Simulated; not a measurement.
# SrC4: what a guessed cell relaxes into

The task: take a trial cell of SrC4 to zero force and stress.

Method: DFT PBE, scalar-relativistic, plane waves, PAW.

## (1) Starting point

It takes space group Pmmm (No. 47, orthorhombic). Conventional cell: a = 2.456 Å, b = 3.922 Å, c = 4.254 Å, α = 90.00°, β = 90.00°, γ = 90.00°. Around Sr (site symmetry mmm) lie 12 C at 2.42 Å and 2 Sr at 2.46 Å. C (site symmetry mm2) has 3 C at 1.42 Å as nearest neighbours.

Coordinates:

```
Sr C
1.0
     2.45602    0.00000    0.00000
     0.00000    3.92210    0.00000
     0.00000    0.00000    4.25395
Sr C
1 4
Cartesian
  0.0000 1.9611 0.0000
  1.2280 0.0000 0.7090
  0.0000 0.0000 2.8360
  1.2280 0.0000 3.5450
  0.0000 0.0000 1.4180
```

A structure generator made this guess: Sr between sheets of the C type, stage 1 (Pmmm, No. 47). The dimensions are guesses.

## (2) The guess as it stands, on a coarse mesh

File input.yaml:

```yaml
crystal:
  lattice:
    - [2.45601802, 0.0, 0.0]
    - [0.0, 3.92210412, 0.0]
    - [0.0, 0.0, 4.25394797]
  atoms:
    - { symbol: Sr, position: [0.0, 0.5, 0.0] }
    - { symbol: C, position: [0.5, 0.0, 0.16666667] }
    - { symbol: C, position: [0.0, 0.0, 0.66666667] }
    - { symbol: C, position: [0.5, 0.0, 0.83333333] }
    - { symbol: C, position: [0.0, 0.0, 0.33333333] }
basis:
  ecutwfc: 420
kpoints:
  mp_grid: { grid: [8, 4, 4] }
hamiltonian:
  xc: pbe
scf:
  occupations: { method: gaussian, width: 0.1 }
  lower_state_search: "off"
output:
  forces: true
  stress: true
  eigenvalues: true
```

On the command line:

```sh
> dft run input.yaml --threads 1 --pin off --max-ram 2048MiB --backend cpu --events-out ev --progress --plain --runs-dir out
```

Standard output (excerpt; [...] marks lines left out):

```text
[...]
SCF converged after 7 iterations
Free energy (F): -4543.353425 eV
[...]
E sigma→0 (E₀):  -4543.349175 eV
Entropy (-TS):   -0.008500 eV (-1.700 meV/atom)
Fermi energy:    16.191272 eV
[...]
--- Forces (eV/Å), atoms counted from 1 ---
  atom   1  Sr    -0.00000000    -0.00000000     0.00000000
  atom   2  C      0.00000000    -0.00000000     1.24175169
  atom   3  C      0.00000000     0.00000000    -1.71450032
  atom   4  C     -0.00000000     0.00000000    -1.24175169
  atom   5  C     -0.00000000    -0.00000000     1.71450032
[...]
--- Stress (GPa, compression-positive) ---
       86.862904       0.000000       0.000000
        0.000000     100.376833       0.000000
        0.000000       0.000000      46.324372
  P = ⅓ Tr σ = 77.8547 GPa (778.547 kbar)
--- Band table (eV; the first three rows and the last of 45) ---
  k-point 0: bands = ["-20.4977", "-5.6065", "-3.6267", "-3.4073", "0.4630", "1.1196", "1.4035", "7.7708", "8.8091", "9.6314", "10.9931", "11.0309", "15.5321", "16.1470", "16.3192", "21.9726", "22.2334", "22.6700"]
[...]
```

It took 1.1 s on 1 thread of Intel Xeon 6975P-C (Granite Rapids), shared host; peak memory 0.33 GiB.

From the probe: pressure 77.9 GPa, largest force 1.71 eV/Å, gap on this mesh none (metal). A guess like this is first relaxed loosely on the coarse mesh.

## (3) Rough relaxation on the coarse mesh

input.yaml: that of step 2 with these lines changed.

```diff
@@ -24 +24,6 @@
   eigenvalues: true
+relax:
+  adjacent_minimum: "off"
+  f_tol: 0.04
+  max_steps: 70
+  cell: { stress_tol: 0.4 }
```

On the command line:

```sh
> dft run input.yaml --threads 1 --pin off --max-ram 2048MiB --backend cpu --events-out ev --progress --plain --runs-dir out
```

Standard output:

```text
Warning: RAYON_NUM_THREADS=1 ignored (pool sized by the plan → 1); use --threads N
Engine: dft, x86_64-unknown-linux-gnu
Pseudopotentials: kind: paw
Pseudopotential: Sr, paw, valence charge 10, recommended cutoff 420 eV (normal), Sr.paw
Pseudopotential: C, paw, valence charge 4, recommended cutoff 420 eV (normal), C.paw
Functional definition: PBE
  parameter kappa = 0.804
  parameter beta = 0.06672455060314922
  exchange = pbe_x(kappa = kappa, mu = beta*pi^2/3)
  correlation = pbe_c(beta = beta)
Crystal: 5 atoms, lattice volume = 40.977 Å³
Basis set: ecut = 420 eV, 815 PW (Γ), exchange–correlation on 36×54×60 points (8 copies of the dense FFT grid, shifted against one another)
Bands: 18, of which v1, the nominal top of the filled ones, is band 13 counted from 1 (12 counted from 0)
Symmetry: 8 space group operations
Space group: Pmmm (ITA 47), of the structure as read, at distance tolerance 3.4e-5 Å
k-points: 45 of 128
Non-local potential: Sr, projectors of the file, l = 0: 3, l = 1: 2, l = 2: 2
Non-local potential: C, projectors of the file, l = 0: 2, l = 1: 2, l = 2: 1
PAW form: soft (Blöchl's): semilocal exchange-correlation on the pseudo side does not see the compensation charge
PAW one-centre angular grid: Sr, 110 points (default); XC on 64 Gauss nodes
PAW one-centre angular grid: C, 110 points (default); XC on 64 Gauss nodes
Initial density: superposition of atomic densities (neutral atoms: chi_scale 0, normalization atom), corrected by the library's trained network
Initial wavefunctions: pseudopotential atomic-orbital guess
Functional: x = pbe(κ = 0.804, μ = 0.2195149727645171), c = pbe(β = 0.06672455060314922)
SCF iter   1: F=—  HF=-4543.367007 eV  |F-HF|=—  |Δ(HF+E_count)|=         —  Δρ=1.09e-2  dr2=5.51e-2  ethr=1.77e-3  ⟨swp⟩=9.4  Hψ=6088  notcnv=0
preconditioner: auto → none  [metal: Δε(μ)=0.057 eV  Ē_g=16.425 eV  σ=0.100 eV  W_gap=0.30  n_scr=8 (ndim 8)  ℏωp=28.4 eV  f_vac=0.000  D(μ)=1.62/eV (n_scr^D=10)  sad-step TF]
SCF iter   2: F=—  HF=-4543.359504 eV  |F-HF|=—  |Δ(HF+E_count)|=   7.50e-3  Δρ=6.75e-3  dr2=2.78e-2  ethr=2.12e-4  ⟨swp⟩=1.1  Hψ=1179  notcnv=0  defer=1
SCF iter   3: F=—  HF=-4543.354746 eV  |F-HF|=—  |Δ(HF+E_count)|=   4.76e-3  Δρ=2.61e-3  dr2=5.37e-3  ethr=1.07e-4  ⟨swp⟩=2.2  Hψ=1419  notcnv=0  defer=1
SCF iter   4: F=—  HF=-4543.353426 eV  |F-HF|=—  |Δ(HF+E_count)|=   1.32e-3  Δρ=5.08e-4  dr2=8.20e-5  ethr=2.07e-5  ⟨swp⟩=2.6  Hψ=1231  notcnv=0  defer=3
SCF iter   5: F=—  HF=-4543.353422 eV  |F-HF|=—  |Δ(HF+E_count)|=   4.62e-6  Δρ=1.46e-4  dr2=7.16e-6  ethr=3.15e-7  ⟨swp⟩=2.4  Hψ=1343  notcnv=0  defer=24
SCF iter   6: F=—  HF=-4543.353425 eV  |F-HF|=—  |Δ(HF+E_count)|=   3.21e-6  Δρ=3.07e-5  dr2=7.46e-7  ethr=2.75e-8  ⟨swp⟩=2.4  Hψ=1276  notcnv=0  defer=24
SCF iter   7: F=-4543.353425 eV  HF=-4543.353425 eV  |F-HF|=3.17e-9  |Δ(HF+E_count)|=  6.55e-11  Δρ=4.92e-6  dr2=6.82e-9  ethr=3.85e-10  ⟨swp⟩=10.3  Hψ=4722  notcnv=0
SCF 1 converged in 7 iterations: F = -4543.353425 eV  dr2 = 6.82e-9
relax step   1: F+E_penalty+E_count = -4543.35342490 eV  Δ(F+E_penalty+E_count) = +0.000e0 eV  max|allowed force component| = 1.715e0 eV/Å  Δτ_max = 0.0000 Å  P = +77.855 GPa  Ω = 40.977 Å³  (7 SCF iters, dr2 threshold 1.00e-7 eV, accepted)
Crystal: 5 atoms, lattice volume = 44.671 Å³
Basis set: ecut = 420 eV, 843 PW (Γ), exchange–correlation on 36×54×60 points (8 copies of the dense FFT grid, shifted against one another)
Initial density: handed on by an earlier stage of this run
Initial wavefunctions: those handed on with the density
iter 1 solved again at ethr=9.93e-4 eV; its pass at ethr=3.10e-3 eV (dr2=2.58e-1 eV) is discarded
SCF iter   1: F=—  HF=-4545.026398 eV  |F-HF|=—  |Δ(HF+E_count)|=         —  Δρ=1.86e-2  dr2=2.61e-1  ethr=9.93e-4  ⟨swp⟩=1.0  Hψ=5802  notcnv=0
preconditioner: auto → LDOS  [metal: Δε(μ)=0.043 eV  Ē_g=15.851 eV  σ=0.100 eV  W_gap=0.24  n_scr=8 (ndim 8)  ℏωp=27.2 eV  f_vac=0.015  D(μ)=1.52/eV (n_scr^D=8)  β→1.0]
SCF iter   2: F=—  HF=-4544.976161 eV  |F-HF|=—  |Δ(HF+E_count)|=   5.02e-2  Δρ=1.33e-2  dr2=1.03e-1  ethr=9.93e-4  ⟨swp⟩=3.2  Hψ=1655  notcnv=0
SCF iter   3: F=—  HF=-4544.948698 eV  |F-HF|=—  |Δ(HF+E_count)|=   2.75e-2  Δρ=2.26e-3  dr2=3.41e-3  ethr=3.97e-4  ⟨swp⟩=2.0  Hψ=1610  notcnv=0  defer=29
SCF iter   4: F=—  HF=-4544.948460 eV  |F-HF|=—  |Δ(HF+E_count)|=   2.38e-4  Δρ=6.27e-4  dr2=3.31e-4  ethr=1.31e-5  ⟨swp⟩=2.0  Hψ=1091  notcnv=0  defer=29
SCF iter   5: F=—  HF=-4544.948400 eV  |F-HF|=—  |Δ(HF+E_count)|=   6.00e-5  Δρ=1.17e-4  dr2=5.73e-6  ethr=1.27e-6  ⟨swp⟩=2.8  Hψ=1311  notcnv=0  defer=29
SCF iter   6: F=-4544.948404 eV  HF=-4544.948404 eV  |F-HF|=8.43e-8  |Δ(HF+E_count)|=   4.18e-6  Δρ=2.71e-5  dr2=4.05e-7  ethr=1.92e-9  ⟨swp⟩=10.8  Hψ=5186  notcnv=0
the search or the solves at the SCF's close seem to have found levels that the self-consistency loop had missed (the run counts 1). By its estimate they hold under 1e-12 electrons; where the run keeps them, the occupations were computed again with them
SCF 2 converged in 6 iterations: F = -4544.948404 eV  dr2 = 4.05e-7
relax step   2: F+E_penalty+E_count = -4544.94840426 eV  Δ(F+E_penalty+E_count) = -1.595e0 eV  max|allowed force component| = 6.327e-1 eV/Å  Δτ_max = 0.0083 Å  P = +43.314 GPa  Ω = 44.671 Å³  energy of the carried Pulay correction = -1.098e-2 eV  (6 SCF iters, dr2 threshold 5.00e-7 eV, accepted)
Crystal: 5 atoms, lattice volume = 48.605 Å³
Basis set: ecut = 420 eV, 969 PW (Γ), exchange–correlation on 36×54×60 points (8 copies of the dense FFT grid, shifted against one another)
iter 1 solved again at ethr=7.43e-4 eV; its pass at ethr=3.10e-3 eV (dr2=1.93e-1 eV) is discarded
SCF iter   1: F=—  HF=-4545.862744 eV  |F-HF|=—  |Δ(HF+E_count)|=         —  Δρ=1.56e-2  dr2=1.96e-1  ethr=7.43e-4  ⟨swp⟩=1.0  Hψ=5669  notcnv=0
preconditioner: auto → LDOS  [metal: Δε(μ)=0.042 eV  Ē_g=15.349 eV  σ=0.100 eV  W_gap=0.23  n_scr=10 (ndim 8)  ℏωp=26.1 eV  f_vac=0.014  D(μ)=1.29/eV (n_scr^D=8)  β→1.0]
SCF iter   2: F=—  HF=-4545.836677 eV  |F-HF|=—  |Δ(HF+E_count)|=   2.61e-2  Δρ=1.21e-2  dr2=1.04e-1  ethr=7.43e-4  ⟨swp⟩=2.9  Hψ=1633  notcnv=0
SCF iter   3: F=—  HF=-4545.807915 eV  |F-HF|=—  |Δ(HF+E_count)|=   2.88e-2  Δρ=1.88e-3  dr2=2.47e-3  ethr=4.00e-4  ⟨swp⟩=2.0  Hψ=1593  notcnv=0  defer=27
SCF iter   4: F=—  HF=-4545.807806 eV  |F-HF|=—  |Δ(HF+E_count)|=   1.09e-4  Δρ=4.98e-4  dr2=2.00e-4  ethr=9.52e-6  ⟨swp⟩=2.0  Hψ=1113  notcnv=0  defer=27
SCF iter   5: F=—  HF=-4545.807700 eV  |F-HF|=—  |Δ(HF+E_count)|=   1.07e-4  Δρ=1.03e-4  dr2=9.20e-6  ethr=7.68e-7  ⟨swp⟩=2.6  Hψ=1297  notcnv=0  defer=27
SCF iter   6: F=-4545.807705 eV  HF=-4545.807704 eV  |F-HF|=2.87e-7  |Δ(HF+E_count)|=   4.62e-6  Δρ=3.14e-5  dr2=4.82e-7  ethr=1.92e-9  ⟨swp⟩=8.1  Hψ=5153  notcnv=0
SCF 3 converged in 6 iterations: F = -4545.807705 eV  dr2 = 4.82e-7
relax step   3: F+E_penalty+E_count = -4545.80770455 eV  Δ(F+E_penalty+E_count) = -8.593e-1 eV  max|allowed force component| = 1.647e-1 eV/Å  Δτ_max = 0.0038 Å  P = +17.747 GPa  Ω = 48.605 Å³  energy of the carried Pulay correction = -2.168e-2 eV  (6 SCF iters, dr2 threshold 5.00e-7 eV, accepted)
[... from here on, the SCF cycles and remarks between the steps are left out ...]
relax step   4: F+E_penalty+E_count = -4546.10504279 eV  Δ(F+E_penalty+E_count) = -2.973e-1 eV  max|allowed force component| = 8.474e-2 eV/Å  Δτ_max = 0.0023 Å  P = +4.628 GPa  Ω = 51.613 Å³  energy of the carried Pulay correction = -2.926e-2 eV  (7 SCF iters, dr2 threshold 5.00e-7 eV, accepted)
relax step   5: F+E_penalty+E_count = -4546.16034091 eV  Δ(F+E_penalty+E_count) = -5.530e-2 eV  max|allowed force component| = 1.336e-1 eV/Å  Δτ_max = 0.0015 Å  P = +0.777 GPa  Ω = 53.177 Å³  energy of the carried Pulay correction = -3.301e-2 eV  (7 SCF iters, dr2 threshold 5.00e-7 eV, accepted)
relax step   6: F+E_penalty+E_count = -4546.16164477 eV  Δ(F+E_penalty+E_count) = -1.304e-3 eV  max|allowed force component| = 2.349e-2 eV/Å  Δτ_max = 0.0009 Å  P = -0.194 GPa  Ω = 53.447 Å³  energy of the carried Pulay correction = -3.365e-2 eV  (5 SCF iters, dr2 threshold 5.00e-7 eV, accepted)
relax step   7: F+E_penalty+E_count = -4546.16212939 eV  Δ(F+E_penalty+E_count) = -4.846e-4 eV  max|allowed force component| = 1.528e-3 eV/Å  Δτ_max = 0.0004 Å  P = -0.003 GPa  Ω = 53.383 Å³  energy of the carried Pulay correction = -3.350e-2 eV  (4 SCF iters, dr2 threshold 5.00e-7 eV, accepted)
relax step   8: F+E_penalty+E_count = -4546.33728634 eV  Δ(F+E_penalty+E_count) = -1.752e-1 eV  max|allowed force component| = 1.226e-2 eV/Å  Δτ_max = 0.0000 Å  P = +2.992 GPa  Ω = 53.383 Å³  stress off target by 5.65e0 GPa  SCF on the basis re-selected at this cell (its energy is not comparable with the rows above)  (7 SCF iters)
relax step   9: F+E_penalty+E_count = -4546.35931438 eV  Δ(F+E_penalty+E_count) = -2.203e-2 eV  max|allowed force component| = 5.605e-2 eV/Å  Δτ_max = 0.0007 Å  P = +0.860 GPa  Ω = 54.510 Å³  energy of the carried Pulay correction = -3.232e-3 eV  (7 SCF iters, dr2 threshold 5.00e-7 eV, accepted)
relax step  10: F+E_penalty+E_count = -4546.36094530 eV  Δ(F+E_penalty+E_count) = -1.631e-3 eV  max|allowed force component| = 5.134e-2 eV/Å  Δτ_max = 0.0018 Å  P = -0.051 GPa  Ω = 55.115 Å³  energy of the carried Pulay correction = -5.159e-3 eV  (6 SCF iters, dr2 threshold 5.00e-7 eV, accepted)
relax step  11: F+E_penalty+E_count = -4546.36099566 eV  Δ(F+E_penalty+E_count) = -5.036e-5 eV  max|allowed force component| = 4.556e-2 eV/Å  Δτ_max = 0.0014 Å  P = +0.015 GPa  Ω = 55.099 Å³  energy of the carried Pulay correction = -5.112e-3 eV  (4 SCF iters, dr2 threshold 1.65e-7 eV, accepted)
relax step  12: F+E_penalty+E_count = -4546.36103414 eV  Δ(F+E_penalty+E_count) = -3.847e-5 eV  max|allowed force component| = 6.348e-4 eV/Å  Δτ_max = 0.0007 Å  P = -0.001 GPa  Ω = 55.101 Å³  energy of the carried Pulay correction = -5.117e-3 eV  (3 SCF iters, dr2 threshold 1.30e-7 eV, accepted)
Basis set: ecut = 420 eV, 1083 PW (Γ), exchange–correlation on 36×72×60 points (8 copies of the dense FFT grid, shifted against one another)
iter 1 solved again at ethr=2.55e-6 eV; its pass at ethr=3.10e-3 eV (dr2=6.64e-4 eV) is discarded
SCF iter   1: F=—  HF=-4546.366888 eV  |F-HF|=—  |Δ(HF+E_count)|=         —  Δρ=2.34e-4  dr2=7.32e-6  ethr=2.55e-6  ⟨swp⟩=3.6  Hψ=7702  notcnv=0
preconditioner: auto → Kerker (q_TF=auto, 2.407 Å⁻¹)  [metal: Δε(μ)=0.060 eV  Ē_g=14.820 eV  σ=0.100 eV  W_gap=0.32  n_scr=10 (ndim 8)  ℏωp=24.5 eV  f_vac=0.000  D(μ)=2.34/eV (n_scr^D=16)]
SCF iter   2: F=—  HF=-4546.366869 eV  |F-HF|=—  |Δ(HF+E_count)|=   1.95e-5  Δρ=1.25e-4  dr2=1.31e-6  ethr=2.82e-8  ⟨swp⟩=2.1  Hψ=1379  notcnv=0
SCF iter   3: F=—  HF=-4546.366873 eV  |F-HF|=—  |Δ(HF+E_count)|=   4.56e-6  Δρ=2.38e-5  dr2=4.84e-8  ethr=5.03e-9  ⟨swp⟩=2.0  Hψ=1274  notcnv=0
SCF iter   4: F=-4546.366874 eV  HF=-4546.366874 eV  |F-HF|=2.81e-10  |Δ(HF+E_count)|=   2.11e-7  Δρ=2.07e-6  dr2=1.58e-9  ethr=1.23e-11  ⟨swp⟩=6.3  Hψ=4935  notcnv=0
SCF 13 converged in 4 iterations: F = -4546.366874 eV  dr2 = 1.58e-9
relax step  13: F+E_penalty+E_count = -4546.36687370 eV  Δ(F+E_penalty+E_count) = -5.840e-3 eV  max|allowed force component| = 1.140e-3 eV/Å  Δτ_max = 0.0000 Å  P = +0.040 GPa  Ω = 55.101 Å³  stress off target by 1.77e-1 GPa  SCF on the basis re-selected at this cell (its energy is not comparable with the rows above)  (4 SCF iters)
basis re-selected at this cell: Δ(F+E_penalty+E_count) = -5.840e-3 eV, ΔP = +0.040 GPa vs the last step (what re-selecting the basis moved, of the pressure what is left beyond the Pulay correction that the steps carried, after the strain that the cell walked since its last selection, with what the two solves' SCF thresholds leave and, on support functions, any second-order correction that the steps lacked; it is no measure of the basis error at this ecutwfc). The dense FFT grid was sized anew with the basis: this SCF ran on 18×36×30 points, the steps before it on 18×32×30, so part of this shift can come from that change (see relax.cell in the input reference). This SCF's stress stands 1.77e-1 GPa from its target on what of the cell is left free (relax.cell.stress_tol is 4.00e-1 GPa) and its largest allowed force component is 1.14e-3 eV/Å (relax.f_tol is 4.00e-2 eV/Å): within both
SCF converged after 4 iterations
Free energy (F): -4546.366874 eV
Harris-Foulkes:  -4546.366874 eV  (|F-HF|=2.81e-10)
Internal energy: -4546.355168 eV  (E = F + TS)
E sigma→0 (E₀):  -4546.361021 eV
Entropy (-TS):   -0.011705 eV (-2.341 meV/atom)
Fermi energy:    11.721007 eV
--- Per-component energies (eV) ---
  E_band       = -46.886718
  E_kinetic    = 613.372903
  E_local      = -1105.125882  (includes V_loc(G=0)·N_el)
  E_nonlocal   = 307.031490
  E_hartree    = 303.892777
  E_xc         = -367.686167
  E_vxc        = -403.423988  (∫ρ·V_xc dr)
  E_paw        = -3091.195672  (= ΣΔE_a)
  E_vpaw       = -66.526681  (= ΣTr[D̂ρ^β])
  E_aug_tail   = 0.000028  (compensation charges beyond the density's cutoff)
  E_ewald      = -1206.644646
  E_smearing   = -0.011705  (= −TS)
  E_closure    = 0.000000  (closes the sum)
  Σ components = -4546.366874   (vs F -4546.366874, Δ=0.00e0)
--- Forces (eV/Å), atoms counted from 1 ---
  atom   1  Sr     0.00000000    -0.00000000     0.00000000
  atom   2  C      0.00000000    -0.00000000    -0.00114001
  atom   3  C      0.00000000     0.00000000    -0.00081239
  atom   4  C     -0.00000000     0.00000000     0.00114001
  atom   5  C     -0.00000000    -0.00000000     0.00081239
  max |Σ_I F_I| component: 2.17e-19 eV/Å
--- Stress (GPa, compression-positive) ---
       -0.024559      -0.000000       0.000000
       -0.000000       0.177099       0.000000
        0.000000       0.000000      -0.033504
  P = ⅓ Tr σ = 0.0397 GPa (0.397 kbar)
--- Band table (eV; the first three rows and the last of 45) ---
  k-point 0: bands = ["-25.1347", "-8.4714", "-7.3396", "-7.0504", "-4.7045", "-3.0712", "-2.3934", "3.7116", "3.7460", "7.1155", "7.1200", "7.4432", "10.3640", "11.4518", "11.8216", "15.2516", "16.8699", "17.4224"]
  k-point 1: bands = ["-25.1323", "-8.1701", "-7.3240", "-7.1077", "-5.0485", "-4.7028", "0.1683", "3.8841", "4.1008", "6.1727", "6.1990", "6.4027", "11.1137", "12.0096", "13.0888", "15.4301", "16.6803", "17.3263"]
  k-point 2: bands = ["-25.1300", "-7.6353", "-7.3082", "-7.1758", "-6.2367", "-4.7011", "3.3172", "3.3404", "4.1798", "5.0806", "5.1077", "5.3833", "11.6482", "13.1244", "15.4522", "15.7222", "15.9444", "16.2341"]
  k-point 44: bands = ["-24.1893", "-9.4114", "-6.6499", "-6.2435", "-4.1075", "-3.7952", "-2.1896", "-1.8793", "4.3745", "4.5680", "7.3268", "7.6857", "9.0531", "10.6273", "12.6034", "14.3026", "16.5318", "16.5914"]
--- Relaxed structure (11 steps of the walk, 11 accepted, 2 SCFs on fresh bases) ---
  F+E_penalty+E_count = -4546.36687370 eV   max|allowed force component| = 1.140e-3 eV/Å   (the final SCF, on the basis selected at the relaxed cell)
  cell:  # Å, volume = 55.1008 Å³
    - [2.6302011862342143, 5.2779089822613846e-33, -6.860057540000061e-35]
    - [3.217972203207104e-33, 4.822293357417583, -2.8483193232753805e-33]
    - [-1.1881968132451425e-34, -3.089311714437371e-33, 4.344255881457539]
  atoms:
    - { symbol: Sr, position: [3.5434576885554864e-33, 0.5, 4.332783819227947e-20] }
    - { symbol: C, position: [0.5, 1.915075824940166e-34, 0.16930993698960012] }
    - { symbol: C, position: [-3.4797440648331887e-34, -4.910450833179852e-36, 0.666049666042401] }
    - { symbol: C, position: [0.5, 1.964180333271975e-35, 0.8306900630103998] }
    - { symbol: C, position: [-2.2054715903872324e-34, 2.406120908258156e-34, 0.3339503339575988] }
```

It took 17 s on 1 thread of Intel Xeon 6975P-C (Granite Rapids), shared host; peak memory 0.37 GiB.

The steps of the relaxation:

| step | E - E(step 1) (eV/cell) | largest force component (eV/Å) | pressure (GPa) | volume (Å³) |
| --- | --- | --- | --- | --- |
| 1 | 0.0000 | 1.7145 | 77.85 | 40.98 |
| 2 | -1.5950 | 0.6327 | 43.31 | 44.67 |
| 3 | -2.4543 | 0.1647 | 17.75 | 48.61 |
| 4 | -2.7516 | 0.0847 | 4.63 | 51.61 |
| 5 | -2.8069 | 0.1336 | 0.78 | 53.18 |
| 6 | -2.8082 | 0.0235 | -0.19 | 53.45 |
| 7 | -2.8087 | 0.0015 | 0.00 | 53.38 |
| 8 | -2.9839 | 0.0123 | 2.99 | 53.38 |
| 9 | -3.0059 | 0.0560 | 0.86 | 54.51 |
| 10 | -3.0075 | 0.0513 | -0.05 | 55.11 |
| 11 | -3.0076 | 0.0456 | 0.01 | 55.10 |
| 12 | -3.0076 | 0.0006 | 0.00 | 55.10 |
| 13 | -3.0134 | 0.0011 | 0.04 | 55.10 |

Step 1 is the start. Steps 8, 13 each repeat the geometry before them on a plane-wave basis chosen anew, so the energy can jump there without any move.

|  | before | after | change |
| --- | --- | --- | --- |
| a (Å) | 2.456 | 2.630 | +7.1 % |
| b (Å) | 3.922 | 4.822 | +23.0 % |
| c (Å) | 4.254 | 4.344 | +2.1 % |
| volume (Å³/atom) | 8.20 | 11.02 | +34.5 % |
| shortest distance (Å) | 1.418 | 1.443 | +1.7 % |
| space group (0.01 Å) | Pmmm | Pmmm | same |

Forces and stress were held to the start's 8 operations: a distortion of lower symmetry was not tested.

[end of part 1 of 2]
